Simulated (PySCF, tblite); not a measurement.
# C₄H₇F₃GeSi: geometry, infrared bands and NMR shifts

Wanted: the infrared bands and NMR shifts of C₄H₇F₃GeSi (`C=[C]1[SiH2][CH2][Ge@H]1[C](F)(F)F`), by calculation.

Computed with tblite 0.8.0 and PySCF 2.14.0, with density-fitted response routines of our own, on a single molecule in the gas phase. Atoms are numbered from 0 throughout.

## (1) Starting geometry

16 atoms, charge 0, multiplicity 1; geometry from: force field or distance geometry start.

Bonds of the start (Å): C0–C1 1.32, C1–Si2 1.85, Si2–C3 1.87, C3–Ge4 1.98, Ge4–C5 1.90, C5–F6 1.38, C5–F7 1.39, C5–F8 1.39, Ge4–C1 1.94, C0–H9 1.10, C0–H10 1.08, Si2–H11 1.48, Si2–H12 1.45, C3–H13 1.09, C3–H14 1.10, Ge4–H15 1.55.

## (2) Geometry optimisation with GFN2-xTB

What the job is given:

```
{"job": {"kind": "relax", "xc": "GFN2-xTB", "basis": "xTB"}, "charge": 0, "multiplicity": 1}
C     -0.332200     2.316900     0.004200
C     -0.587600     1.019500     0.078100
Si    -1.993500    -0.137800    -0.245600
C     -0.662200    -1.262300    -0.921700
Ge     0.370900    -0.582000     0.620700
C      2.257600    -0.569200     0.395900
F      2.851700     0.363000     1.224300
F      2.611900    -0.391000    -0.933100
F      2.742000    -1.830800     0.735800
H     -1.091300     3.037100    -0.334500
H      0.648700     2.673600     0.295300
H     -2.522400    -0.740200     0.995000
H     -2.992400     0.331500    -1.189100
H     -0.870700    -2.336100    -0.875700
H     -0.251600    -0.846800    -1.854200
H     -0.186400    -1.036600     1.993100
```

Command:

```console
$ OMP_NUM_THREADS=1 python probes_run.py task.json out
```

The driver reads the jobs from task.json and runs them one after another.

Standard output:

```text
step      E/eV     max force
  0    -812.97892    2.374
  1    -813.23590    1.205
  2    -813.36193    1.175
  3    -813.49331    1.218
  4    -813.60803    0.706
  5    -813.64648    0.670
  6    -813.68157    0.698
  7    -813.70691    0.389
  8    -813.72890    0.343
  9    -813.74922    0.390
 10    -813.77124    0.570
 11    -813.79380    0.471
 12    -813.81146    0.300
 13    -813.82308    0.260
 14    -813.83257    0.332
 15    -813.84189    0.303
 16    -813.84997    0.232
 17    -813.85665    0.212
 18    -813.86404    0.333
 19    -813.87439    0.431
 20    -813.88592    0.350
 21    -813.89424    0.207
 22    -813.89937    0.166
 23    -813.90364    0.214
 24    -813.90862    0.240
 25    -813.91425    0.173
 26    -813.91870    0.146
 27    -813.92170    0.126
 28    -813.92471    0.146
 29    -813.92881    0.191
 30    -813.93323    0.160
 31    -813.93710    0.139
 32    -813.94059    0.133
 33    -813.94494    0.187
 34    -813.95100    0.260
 35    -813.95753    0.247
 36    -813.96212    0.160
 37    -813.96507    0.149
 38    -813.96849    0.223
 39    -813.97366    0.241
 40    -813.98010    0.253
 41    -813.98492    0.228
 42    -813.98789    0.142
 43    -813.98996    0.107
 44    -813.99175    0.098
 45    -813.99354    0.097
 46    -813.99610    0.127
 47    -813.99866    0.119
 48    -814.00178    0.137
 49    -814.00575    0.153
 50    -814.01128    0.199
 51    -814.01641    0.243
 52    -814.01850    0.305
 53    -814.02321    0.138
 54    -814.02468    0.079
 55    -814.02584    0.096
 56    -814.02703    0.118
 57    -814.02925    0.120
 58    -814.03171    0.108
 59    -814.03372    0.101
 60    -814.03544    0.098
 61    -814.03711    0.116
 62    -814.03879    0.113
 63    -814.04011    0.101
 64    -814.04134    0.086
 65    -814.04245    0.091
 66    -814.04388    0.102
 67    -814.04551    0.129
 68    -814.04809    0.145
 69    -814.05109    0.154
 70    -814.05394    0.124
 71    -814.05584    0.097
 72    -814.05700    0.095
 73    -814.05807    0.087
 74    -814.05953    0.127
 75    -814.06110    0.103
 76    -814.06270    0.127
 77    -814.06384    0.099
 78    -814.06494    0.085
 79    -814.06588    0.076
 80    -814.06656    0.071
 81    -814.06702    0.062
 82    -814.06743    0.044
 83    -814.06771    0.044
 84    -814.06795    0.033
 85    -814.06819    0.039
 86    -814.06849    0.040
 87    -814.06885    0.048
 88    -814.06926    0.043
 89    -814.06964    0.049
 90    -814.06999    0.044
 91    -814.07030    0.035
 92    -814.07056    0.042
 93    -814.07074    0.031
 94    -814.07086    0.035
 95    -814.07096    0.030
 96    -814.07109    0.037
 97    -814.07124    0.041
 98    -814.07140    0.045
 99    -814.07157    0.039
100    -814.07172    0.028
101    -814.07187    0.032
102    -814.07200    0.035
103    -814.07214    0.039
104    -814.07230    0.027
105    -814.07251    0.039
106    -814.07273    0.064
107    -814.07297    0.046
108    -814.07315    0.037
109    -814.07328    0.020
110    -814.07334    0.015
111    -814.07337    0.014
112    -814.07340    0.014
113    -814.07342    0.014
114    -814.07344    0.013
115    -814.07347    0.012
116    -814.07350    0.014
117    -814.07353    0.011
118    -814.07355    0.009
```

Along the way: (not every step is listed)

```
step  energy from step 0 (eV)  largest force (eV/Å)
   0                   0.0000                2.3739
   1                  -0.2570                1.2051
   2                  -0.3830                1.1748
   3                  -0.5144                1.2184
   4                  -0.6291                0.7061
   5                  -0.6676                0.6695
   6                  -0.7026                0.6977
   7                  -0.7280                0.3889
   8                  -0.7500                0.3434
  18                  -0.8851                0.3330
  28                  -0.9458                0.1457
  38                  -0.9896                0.2233
  48                  -1.0229                0.1369
  58                  -1.0528                0.1083
  68                  -1.0692                0.1447
  78                  -1.0860                0.0854
  88                  -1.0903                0.0434
  98                  -1.0925                0.0447
 108                  -1.0942                0.0372
 113                  -1.0945                0.0144
 114                  -1.0945                0.0130
 115                  -1.0946                0.0121
 116                  -1.0946                0.0142
 117                  -1.0946                0.0109
 118                  -1.0946                0.0094
```

Close pairs (by a distance rule), those that changed most:

```csv
bond,before (Å),after (Å),change (Å)
Si2–Ge4,2.557,2.824,+0.267
Ge4–C5,1.900,2.020,+0.120
C1–Si2,1.850,1.910,+0.061
Si2–C3,1.869,1.930,+0.061
C5–F8,1.393,1.346,-0.047
C5–F7,1.387,1.347,-0.040
C1–Ge4,1.944,1.981,+0.037
C5–F6,1.381,1.346,-0.035
```

The final coordinates are the input of the step that follows.

## (3) Vibrational analysis with GFN2-xTB

What the job is given:

```
{"job": {"kind": "ir", "xc": "GFN2-xTB", "basis": "xTB"}, "charge": 0, "multiplicity": 1}
C     -0.581008     2.285750     0.705317
C     -0.630917     1.014932     0.343846
Si    -1.735412     0.044258    -0.875915
C     -0.864127    -1.586227    -0.322503
Ge     0.426707    -0.588464     0.826815
C      2.235428    -0.490687    -0.067715
F      3.037326     0.430212     0.498859
F      2.138124    -0.163719    -1.370846
F      2.903776    -1.658448    -0.016471
H     -1.254884     3.021523     0.289390
H      0.131108     2.656687     1.428433
H     -3.158289     0.082183    -0.531477
H     -1.488540     0.379388    -2.277258
H     -1.514291    -2.261767     0.225348
H     -0.407490    -2.156408    -1.126574
H      0.754889    -1.000269     2.259340
```

Standard output:

```text
mode    cm-1     km/mol
  1      25.3      0.01
  2      31.1      0.61
  3      53.2      1.31
  4     100.5      1.58
  5     175.0      0.16
  6     202.4      0.70
  7     235.4      1.27
  8     269.3     13.03
  9     282.5     20.53
 10     313.9     11.54
 11     436.3     35.44
 12     450.5     12.16
 13     456.3      1.22
 14     466.6     10.63
 15     485.0      6.22
 16     517.1     33.66
 17     556.8     11.15
 18     602.4    141.74
 19     634.3     12.33
 20     644.9    105.98
 21     657.1    131.61
 22     663.1     64.13
 23     676.7     43.06
 24     719.3    276.49
 25     747.7    252.99
 26     922.2      1.49
 27     926.0     24.82
 28    1018.8    209.07
 29    1022.8    200.85
 30    1050.9     38.72
 31    1065.9      0.64
 32    1099.3    128.83
 33    1408.5      2.14
 34    1430.9      5.94
 35    1669.9     28.86
 36    1807.7    486.03
 37    2243.8    315.52
 38    2266.3    311.16
 39    3007.7     20.52
 40    3015.1     12.93
 41    3048.8     34.12
 42    3065.8     28.55
```

Which atoms move in the most intense modes:

```
cm⁻¹  km/mol                                  atoms
 602   141.7                               H15 56 %
 719   276.5  C3 37 %, Si2 20 %, H12 13 %, H11 13 %
 748   253.0           H11 40 %, H12 37 %, Si2 13 %
1019   209.1              C5 68 %, F6 14 %, F8 14 %
1023   200.8                       C5 70 %, F7 19 %
1808   486.0                               H15 98 %
2244   315.5                               H11 97 %
2266   311.2                               H12 96 %
```

## (4) Shielding tensors: PBE0/pcSseg-1

Same as in step 3 but for these lines:

```diff
@@ -1,2 +1,2 @@
-{"job": {"kind": "ir", "xc": "GFN2-xTB", "basis": "xTB"}, "charge": 0, "multiplicity": 1}
+{"job": {"kind": "nmr", "xc": "PBE0", "basis": "pcSseg-1"}, "charge": 0, "multiplicity": 1}
 C     -0.581008     2.285750     0.705317
```

Level: GIAO PBE0/pcSseg-1 NMR shielding, non-relativistic, gas phase.

Standard output:

```text
coarse grid: 67752 points
cycle   1  E = -2821.3068239946  dE =  4.395e-01  |g| = 1.250e+00  |ddm| = 3.861e+00
cycle   2  E = -2821.0783682525  dE =  2.285e-01  |g| = 1.679e+00  |ddm| = 1.610e+00
cycle   3  E = -2821.5041304409  dE = -4.258e-01  |g| = 1.475e-01  |ddm| = 1.091e+00
cycle   4  E = -2821.5074149639  dE = -3.285e-03  |g| = 6.549e-02  |ddm| = 1.296e-01
cycle   5  E = -2821.5079337035  dE = -5.187e-04  |g| = 1.502e-02  |ddm| = 4.506e-02
cycle   6  E = -2821.5079820596  dE = -4.836e-05  |g| = 5.857e-03  |ddm| = 1.698e-02
cycle   7  E = -2821.5079896218  dE = -7.562e-06  |g| = 1.313e-03  |ddm| = 5.067e-03
final grid: 142216 points
cycle   8  E = -2821.5080809989  dE =  4.214e-07  |g| = 1.965e-03  |ddm| = 4.217e-03
cycle   9  E = -2821.5080792207  dE =  1.778e-06  |g| = 3.316e-03  |ddm| = 4.561e-03
cycle  10  E = -2821.5080819399  dE = -2.719e-06  |g| = 3.303e-04  |ddm| = 2.797e-03
cycle  11  E = -2821.5080819667  dE = -2.683e-08  |g| = 5.201e-05  |ddm| = 3.341e-04
cycle  12  E = -2821.5080819671  dE = -3.693e-10  |g| = 4.506e-06  |ddm| = 4.061e-05
converged SCF energy = -2821.5080819671

GIAO shielding tensors (ppm)
atom      isotropic    diamagn.    paramagn.     s11        s22        s33       span
  0 C       30.877     251.983    -221.106    -87.189     24.261    155.558    242.747
  1 C       23.236     266.029    -242.794    -60.237      6.647    123.297    183.534
  2 Si     382.717     880.440    -497.723    322.680    380.811    444.661    121.981
  3 C      189.622     255.473     -65.850    173.330    192.421    203.117     29.787
  4 Ge    1399.487    2756.091   -1356.604   1305.664   1370.469   1522.327    216.663
  5 C       46.113     251.236    -205.123     40.228     42.080     56.030     15.802
  6 F      241.716     474.623    -232.907    148.294    246.450    330.406    182.112
  7 F      244.277     477.137    -232.860    149.082    249.192    334.557    185.475
  8 F      241.652     473.253    -231.600    148.592    246.187    330.179    181.587
  9 H       24.837      29.345      -4.508     21.255     24.053     29.202      7.948
 10 H       24.839      30.731      -5.892     20.581     23.782     30.153      9.572
 11 H       26.582      28.854      -2.272     22.952     24.576     32.218      9.266
 12 H       26.508      29.228      -2.721     23.758     24.237     31.528      7.770
 13 H       30.747      30.005       0.743     26.003     27.295     38.944     12.941
 14 H       30.722      30.696       0.026     25.695     28.233     38.238     12.542
 15 H       25.952      28.177      -2.225     19.872     21.091     36.894     17.022
```

It took 1.8 min on 1 thread of Intel Xeon at 2.50GHz, shared host; peak memory 0.93 GiB.

The references, computed at this level on geometries of the same kind, shield at (ppm): 1H TMS 31.72, 13C TMS 186.9, 29Si TMS 349.2, 19F CFCl3 170.9, 73Ge GeMe4 1331. Their shielding less the atom's gives the shift. The references are single molecules in the gas phase, so shifts against H2O, NH3, PH3, H3PO4 or CFCl3 are not on the usual liquid scales and can be off by tens of ppm. Atoms listed in one row are averaged.

| atoms | environment | σ (ppm) | δ (ppm) |
| --- | --- | --- | --- |
| C1 | fully substituted alkene carbon | 23.2 | 163.7 |
| C0 | terminal =CH2 carbon | 30.9 | 156.0 |
| C5 | CF3 carbon | 46.1 | 140.8 |
| C3 | sp3 CH2 bonded to Ge and Si | 189.6 | -2.7 |
| H9 | hydrogen on a terminal =CH2 carbon | 24.84 | 6.88 |
| H10 | hydrogen on a terminal =CH2 carbon | 24.84 | 6.88 |
| H15 | hydrogen on a germanium bonded to 3 C, in a 4-membered ring | 25.95 | 5.76 |
| H12 | hydrogen on a silicon bonded to 2 C, in a 4-membered ring | 26.51 | 5.21 |
| H11 | hydrogen on a silicon bonded to 2 C, in a 4-membered ring | 26.58 | 5.14 |
| H14 | hydrogen on an sp3 CH2 bonded to Ge and Si | 30.72 | 0.99 |
| H13 | hydrogen on an sp3 CH2 bonded to Ge and Si | 30.75 | 0.97 |
| Si2 | silicon bonded to 2 C, 2 H, in a 4-membered ring | 382.7 | -33.6 |
| Ge4 | germanium bonded to 3 C, H, in a 4-membered ring | 1399 | -69 |
| F6, F7, F8 | fluorine of a CF3 group | 242.5 | -71.6 |

Charges from the same density, by scheme (e):

| atoms | Mulliken | IAO | Hirshfeld | ESP fit |
| --- | --- | --- | --- | --- |
| C0 | -0.04 | -0.25 | -0.08 | -0.42 |
| C1 | -0.81 | -0.49 | -0.18 | -0.17 |
| Si2 | 0.75 | 0.75 | 0.33 | 0.53 |
| C3 | -0.75 | -0.79 | -0.24 | -0.61 |
| Ge4 | 0.68 | 0.72 | 0.35 | 0.34 |
| C5 | 0.53 | 0.58 | 0.17 | 0.35 |
| F6, F7, F8 | -0.27 | -0.28 | -0.11 | -0.17 |

Mayer bond orders: C0–C1 1.98, C1–Si2 0.83, Si2–C3 0.87, C3–Ge4 1.00, Ge4–C5 0.78, C5–F6 0.96, C5–F7 0.95, C5–F8 0.96, Ge4–C1 0.87.

Ring of atoms C1, Si2, C3, Ge4: NICS(0) 1.6, NICS(1) -1.1, NICS(1)zz 3.1 ppm (means of both faces).

## (5) Summary of results

```
                                                                 quantity                                         value
                                strongest single infrared mode (GFN2-xTB)                         1808 cm⁻¹, 486 km/mol
                                             zero-point energy (GFN2-xTB)                                 57.9 kcal/mol
                                   13C shifts against TMS (PBE0/pcSseg-1)                 163.7, 156.0, 140.8, -2.7 ppm
                                    1H shifts against TMS (PBE0/pcSseg-1)  6.88, 6.88, 5.76, 5.21, 5.14, 0.99, 0.97 ppm
                                  29Si shifts against TMS (PBE0/pcSseg-1)                                     -33.6 ppm
                                73Ge shifts against GeMe4 (PBE0/pcSseg-1)                                       -69 ppm
19F shifts against CFCl3 (PBE0/pcSseg-1, means over atoms taken as alike)                                     -71.6 ppm
```

What this shows: The optimisation took 118 steps and gained 1.095 eV; among the close pairs (by a distance rule), Si2–Ge4 changed most, from 2.557 to 2.824 Å. All 42 modes are real, so the xTB geometry is a minimum. The strongest single mode, at 1808 cm⁻¹, moves mainly H15. GFN2-xTB is a fitted tight-binding method: band positions and strengths are rough. Its intensities can rank the bands wrongly. The most deshielded carbon is C1 (fully substituted alkene carbon), at 163.7 ppm: as expected for a trigonal carbon in a double bond. At PBE0/pcSseg-1: The widest tensor belongs to C0: span 243 ppm, with a paramagnetic part of -221 ppm. Spin-orbit coupling is left out, which matters for shieldings and couplings at and beside the heavy atoms.
